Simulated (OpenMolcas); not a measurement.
# InN2H5 (SMILES [NH2][InH][NH2]): a chain of runs, part 2 of 3

OpenMolcas 26.06.

## 5. An energy scan at SC-NEVPT2(2,2)/ANO-R1 (sfX2C, RICD fitting, pt2 variant SC-NEVPT2) (run 4)

The input, step4.inp:

```
* H5InN2 NEVPT2
>>> EXPORT MOLCAS_PRINT=2
>>> COPY $CurrDir/step2.RasOrb $Project.RasOrb
>>> ForEach K in (1, 2, 3, 4, 5, 6, 7, 8, 9)

&GATEWAY
  Coord=$CurrDir/point$K.xyz
  Basis=ANO-R1
  Group=NoSym
  RICD

&SEWARD

&RASSCF
  FileOrb=$Project.RasOrb
  Spin=1
  Nactel=2 0 0
  Inactive=33
  Ras2=2
  OrbListing=Nothing

&CASPT2
  SC-NEVPT2
  Frozen=20
>>> EndDo
```

Started as:

```
$ export MOLCAS_MEM=1860
$ pymolcas step4.inp > step4.log
```

The log of the run:

```text
--- Start Module: gateway ---

                                              &GATEWAY

                       available to each process: 1.9 GB of memory, 1 thread

++    Symmetry information:
      ---------------------

                    Character Table for C1

                             E
                    a        1  x, y, xy, Rz, z, xz, Ry, yz, Rx, I
--

++    Basis set information:
      ----------------------

      Basis set label: N.ANO-R...3S2P1D.

      Electronic valence basis set:
      ------------------
      Associated Effective Charge   7.000000 au
      Associated Actual Charge      7.000000 au
      Nuclear Model: Finite nucleus - Gaussian distribution
        Gaussian exponent, Xi/bohr**(-2):  6.28656E+08

      Shell  nPrim  nBasis  Cartesian Spherical Contaminant
         s      13       3        X
         p       8       2        X
         d       4       1                 X

      Basis set label: IN.ANO-R...6S5P3D1F.

      Electronic valence basis set:
      ------------------
      Associated Effective Charge  49.000000 au
      Associated Actual Charge     49.000000 au
      Nuclear Model: Finite nucleus - Gaussian distribution
        Gaussian exponent, Xi/bohr**(-2):  1.95486E+08

      Shell  nPrim  nBasis  Cartesian Spherical Contaminant
         s      23       6        X
         p      18       5        X
         d      12       3                 X
         f       6       1                 X

      Basis set label: N.ANO-R...3S2P1D.

      Electronic valence basis set:
      ------------------
      Associated Effective Charge   7.000000 au
      Associated Actual Charge      7.000000 au
      Nuclear Model: Finite nucleus - Gaussian distribution
        Gaussian exponent, Xi/bohr**(-2):  6.28656E+08

      Shell  nPrim  nBasis  Cartesian Spherical Contaminant
         s      13       3        X
         p       8       2        X
         d       4       1                 X

      Basis set label: H.ANO-R...2S1P.

      Electronic valence basis set:
      ------------------
      Associated Effective Charge   1.000000 au
      Associated Actual Charge      1.000000 au
      Nuclear Model: Finite nucleus - Gaussian distribution
        Gaussian exponent, Xi/bohr**(-2):  2.12482E+09

      Shell  nPrim  nBasis  Cartesian Spherical Contaminant
         s       7       2        X
         p       4       1        X
--

++    Molecular structure info:
      -------------------------

                    ************************************************
                    **** Cartesian Coordinates / bohr, angstrom ****
                    ************************************************

     Center  Label                x              y              z                     x              y              z
        1      N1              -1.928896       1.474370      -2.201159             -1.020728       0.780203      -1.164803
        2      IN2              0.372223       0.920302       0.789333              0.196972       0.487003       0.417697
        3      N3               1.307071      -2.745766       1.269512              0.691672      -1.452997       0.671797
[... 4 lines of this table left out ...]
        8      H8               1.093154      -3.960671      -0.182931              0.578472      -2.095897      -0.096803

                    ***************************************
                    *    InterNuclear Distances / bohr    *
                    ***************************************

               1 N1            2 IN2           3 N3            4 H4            5 H5            6 H6
    1 N1       0.000000
    2 IN2      3.813815        0.000000
    3 N3       6.350322        3.813735        0.000000
    4 H4       1.715872        4.887954        6.494441        0.000000
    5 H5       1.904871        5.036356        8.046932        2.960719        0.000000
    6 H6       6.205567        3.218789        6.205031        7.644862        6.666559        0.000000
    7 H7       8.046957        5.036369        1.904754        8.330986        9.702147        6.665955
    8 H8       6.538020        5.028811        1.905609        6.254422        8.383512        7.810722

               7 H7            8 H8
    7 H7       0.000000
    8 H8       3.113825        0.000000

                    *******************************************
                    *    InterNuclear Distances / angstrom    *
                    *******************************************

               1 N1            2 IN2           3 N3            4 H4            5 H5            6 H6
    1 N1       0.000000
    2 IN2      2.018184        0.000000
    3 N3       3.360446        2.018141        0.000000
    4 H4       0.908001        2.586594        3.436710        0.000000
    5 H5       1.008014        2.665125        4.258253        1.566745        0.000000
    6 H6       3.283845        1.703310        3.283561        4.045487        3.527791        0.000000
    7 H7       4.258266        2.665132        1.007953        4.408568        5.134155        3.527471
    8 H8       3.459771        2.661132        1.008405        3.309697        4.436363        4.133256

               7 H7            8 H8
    7 H7       0.000000
    8 H8       1.647765        0.000000

[... 137 lines left out ...]
                                         RASSCF iterations: Energy and convergence statistics
[... 23 lines left out ...]
      conf/sym  11     Coeff  Weight
[... 24 lines left out ...]
      Final state energy(ies):
[... 101 lines left out ...]
      Spin density orbitals for root   1 are written to the SPDORB.1 file
[... 93 lines left out ...]
      Reference energy:       -5990.2084151518
[... 16 lines left out ...]
      Total energy:           -5990.9625098740
[... 296 lines left out ...]
      Convergence after 11 iterations
[... 16 lines left out ...]
      Natural orbitals and occupation numbers for root  1
[... 23 lines left out ...]
::    RASSCF root number  1 Total energy:  -5990.22101958
[... 110 lines left out ...]
 ###    WARNING: User changed nr of frozen orbitals.                         ###
[... 84 lines left out ...]
      Total energy:           -5990.9756955253
[... 15 lines left out ...]
      Reference weight:           0.83094
[... 302 lines left out ...]
      Note: transformation to natural orbitals
[... 12 lines left out ...]
      *                                                    Final results                                                     *
[... 20 lines left out ...]
      Von Neumann Entropy (Root   1) =  0.09494
[... 155 lines left out ...]
      Imaginary shift                            0.00
[... 40 lines left out ...]
      Reference weight:           0.82983
[... 27 lines left out ...]
::    SC-NEVPT2 Root  1     Total energy:  -5990.97010675
[... 291 lines left out ...]
      printout of CI-coefficients larger than  0.05 for root  1
[... 12 lines left out ...]
++    Final optimization conditions:
[... 46 lines left out ...]
      Dipole Moment (debye):
[... 144 lines left out ...]
 Compute H0 matrices for state    1
[... 29 lines left out ...]
  FINAL SC-NEVPT2 RESULT:
[... 221 lines left out ...]
      Nuclear repulsion energy =  261.88811518
[... 91 lines left out ...]
      energy=   -5990.152152
[... 15 lines left out ...]
      RASSCF energy for state  1                  -5990.15215170
[... 110 lines left out ...]
      Natural orbitals for root   1 are written to the RASORB.1 file
[... 92 lines left out ...]
  FINAL PC-NEVPT2 RESULT:
[... 15 lines left out ...]
      Reference energy:       -5990.1521516951
[... 287 lines left out ...]
                                         RASSCF iterations: Energy and convergence statistics
[... 23 lines left out ...]
      conf/sym  11     Coeff  Weight
[... 24 lines left out ...]
      Final state energy(ies):
[... 101 lines left out ...]
      Spin density orbitals for root   1 are written to the SPDORB.1 file
[... 93 lines left out ...]
      Reference energy:       -5990.1099189150
[... 16 lines left out ...]
      Total energy:           -5990.8552829299
[... 295 lines left out ...]
      Convergence after 18 iterations
[... 16 lines left out ...]
      Natural orbitals and occupation numbers for root  1
[... 23 lines left out ...]
::    RASSCF root number  1 Total energy:  -5990.07731162
[... 110 lines left out ...]
 ###    WARNING: User changed nr of frozen orbitals.                         ###
[... 84 lines left out ...]
      Total energy:           -5990.8161804499
[... 15 lines left out ...]
      Reference weight:           0.83133
[... 301 lines left out ...]
      Note: transformation to natural orbitals
[... 12 lines left out ...]
      *                                                    Final results                                                     *
[... 20 lines left out ...]
      Von Neumann Entropy (Root   1) =  0.89833
[... 155 lines left out ...]
      Imaginary shift                            0.00
[... 40 lines left out ...]
      Reference weight:           0.83370
[... 27 lines left out ...]
::    SC-NEVPT2 Root  1     Total energy:  -5990.79311197
[... 290 lines left out ...]
      printout of CI-coefficients larger than  0.05 for root  1
[... 12 lines left out ...]
++    Final optimization conditions:
[... 46 lines left out ...]
      Dipole Moment (debye):
[... 26 lines left out ...]
      Total       -0.6532   0.8548  -0.9512  -0.0086   0.3284  -0.2236   0.3256   0.3276
--

      Natural Bond Order analysis for root number:  1

++    Natural Bond Order analysis
      ---------------------------
      Based on LoProp computed density
      -------------------------------------------------------------------------------------
      Atom A       Atom B       Bond Order
      -------------------------------------------------------------------------------------
      NBO located      0.999 non-bonded electrons on atom N1
      NBO located      1.013 non-bonded electrons on atom IN2
      NBO located      0.994 non-bonded electrons on atom IN2
      NBO located      0.994 non-bonded electrons on atom IN2
      NBO located      1.002 non-bonded electrons on atom IN2
      NBO located      0.996 non-bonded electrons on atom IN2
      NBO located      0.997 non-bonded electrons on atom IN2
      NBO located      0.998 non-bonded electrons on atom IN2
      NBO located      0.997 non-bonded electrons on atom IN2
      NBO located      0.999 non-bonded electrons on atom IN2
      NBO located      1.000 non-bonded electrons on atom IN2
      NBO located      1.000 non-bonded electrons on atom IN2
      NBO located      1.000 non-bonded electrons on atom IN2
      NBO located      1.000 non-bonded electrons on atom IN2
      NBO located      1.000 non-bonded electrons on atom IN2
      NBO located      1.000 non-bonded electrons on atom IN2
      NBO located      1.000 non-bonded electrons on atom IN2
      NBO located      1.000 non-bonded electrons on atom IN2
      NBO located      1.000 non-bonded electrons on atom IN2
      NBO located      1.000 non-bonded electrons on atom IN2
      NBO located      1.000 non-bonded electrons on atom IN2
      NBO located      1.000 non-bonded electrons on atom IN2
      NBO located      1.000 non-bonded electrons on atom IN2
      NBO located      0.997 non-bonded electrons on atom N3
      The remaining   11.922 electrons are to be considered as diffuse
--

--

      Average orbitals are written to the RASORB file
      Natural orbitals for root   1 are written to the RASORB.1 file
      Spin density orbitals for root   1 are written to the SPDORB.1 file

--- Stop Module: rasscf /rc=_RC_ALL_IS_WELL_ ---
--- Module rasscf spent 3 seconds ---

--- Start Module: caspt2 ---

                                              &CASPT2

                       available to each process: 1.9 GB of memory, 1 thread

 ###############################################################################
 ###    WARNING: User changed nr of frozen orbitals.                         ###
 ###############################################################################

++    Wave function specifications:
      -----------------------------

      Number of closed shell electrons          26
      Number of electrons in active shells       2
      Max number of holes in RAS1 space          0
      Max number of electrons in RAS3 space      0
      Number of inactive orbitals               13
      Number of active orbitals                  2
      Number of secondary orbitals              61
      Spin quantum number                      0.0
      State symmetry                             1
      Number of CSFs                             3
      Number of CASSCF root(s) available         1
      NEVPT2 state passed to geometry opt.       1
      A file JOBMIX will be created
      This is a CASSCF or RASSCF reference function
--

++    Orbital specifications:
      -----------------------

      Symmetry species                           1
                                                 a
      Frozen orbitals                           20
      Inactive orbitals                         13
      Active orbitals                            2
      Secondary orbitals                        61
      Deleted orbitals                           0
      Number of basis functions                 96
--

++    NEVPT2 specifications:
      ----------------------

      Type of calculation                        SS-NEVPT2
      Internal contraction for energies          partially and strongly contracted
                                                 (PC-NEVPT2 and SC-NEVPT2)
      Denominator threshold for SC-NEVPT2        1.00E-09
      Fock operator                              state-specific
      0th-order Hamiltonian                      DYALL
      IPEA shift                                 0.00
      Real shift                                 0.00
      Imaginary shift                            0.00
      The input orbitals will be transformed to quasi-canonical
--

--------------------------------------------------------------------------------
 Estimated memory requirements:
  POLY3 :                   250070
  RHS:                      617266
  SIGMA :                   594162
  PRPCTL:                        0
 Available workspace:    232485766

++ NEVPT2 computation for group   1

********************************************************************************
 Multi-State initialization phase begins for group   1
--------------------------------------------------------------------------------
********************************************************************************
 Compute H0 matrices for state    1
--------------------------------------------------------------------------------
--------------------------------------------------------------------------------
 H0 matrices have been computed.

********************************************************************************
  NEVPT2 EQUATION SOLUTION
--------------------------------------------------------------------------------

  Total nr of NEVPT2 parameters:
   Before reduction:      446975
   After  reduction:      437487

 Variance of |WF0>:       3.2887440459
-----------------------------------------------------------------------------------------------------------------------------

  FINAL PC-NEVPT2 RESULT:

      Reference energy:       -5990.0562135973
      E2 (Non-variational):      -0.7307916952
      E2 (Variational):          -0.7307916952
      Total energy:           -5990.7870052926
      Residual norm:              0.0000000000
      Reference weight:           0.83482

      Contributions to the PC-NEVPT2 correlation energy
      Active & Virtual Only:         -0.0000966671
      One Inactive Excited:          -0.0470496822
      Two Inactive Excited:          -0.6836453459

  FINAL SC-NEVPT2 RESULT:

      Reference energy:       -5990.0562135973
      E2 (Non-variational):      -0.7307526014
      E2 (Variational):          -0.7307526014
      Total energy:           -5990.7869661988
      Residual norm:              0.0000000000
      Reference weight:           0.83490

      Contributions to the SC-NEVPT2 correlation energy
      Active & Virtual only:         -0.0000966862
      One Inactive Excited:          -0.0470110294
      Two Inactive Excited:          -0.6836448858

   (Skip denominator check etc. with SC-NEVPT2 wavefunction)

   (Skipping property calculation,
    use PROP keyword to activate)
--

  Total SC-NEVPT2 energies:
::    SC-NEVPT2 Root  1     Total energy:  -5990.78696620

  A NEW JOBIPH FILE NAMED 'JOBMIX' IS PREPARED.
********************************************************************************
--- Stop Module: caspt2 /rc=_RC_ALL_IS_WELL_ ---

>>> END FOREACH

.##################.
.# Happy landing! #.
.##################.

    Timing: Wall=110.45 User=101.31 System=9.01
```

It took 1.9 min on 1 thread of Intel Xeon 6975P-C (Granite Rapids), shared host; peak memory 0.28 GiB.

The scan, from its lowest point:

```tsv
H4–N1 (Å)	energy (kJ/mol)
0.908	34.4
1.008	0.0
1.109	14.5
1.261	80.1
1.462	190.6
1.714	316.0
2.017	418.9
2.420	479.2
3.025	495.3
```

[end of part 2 of 3]
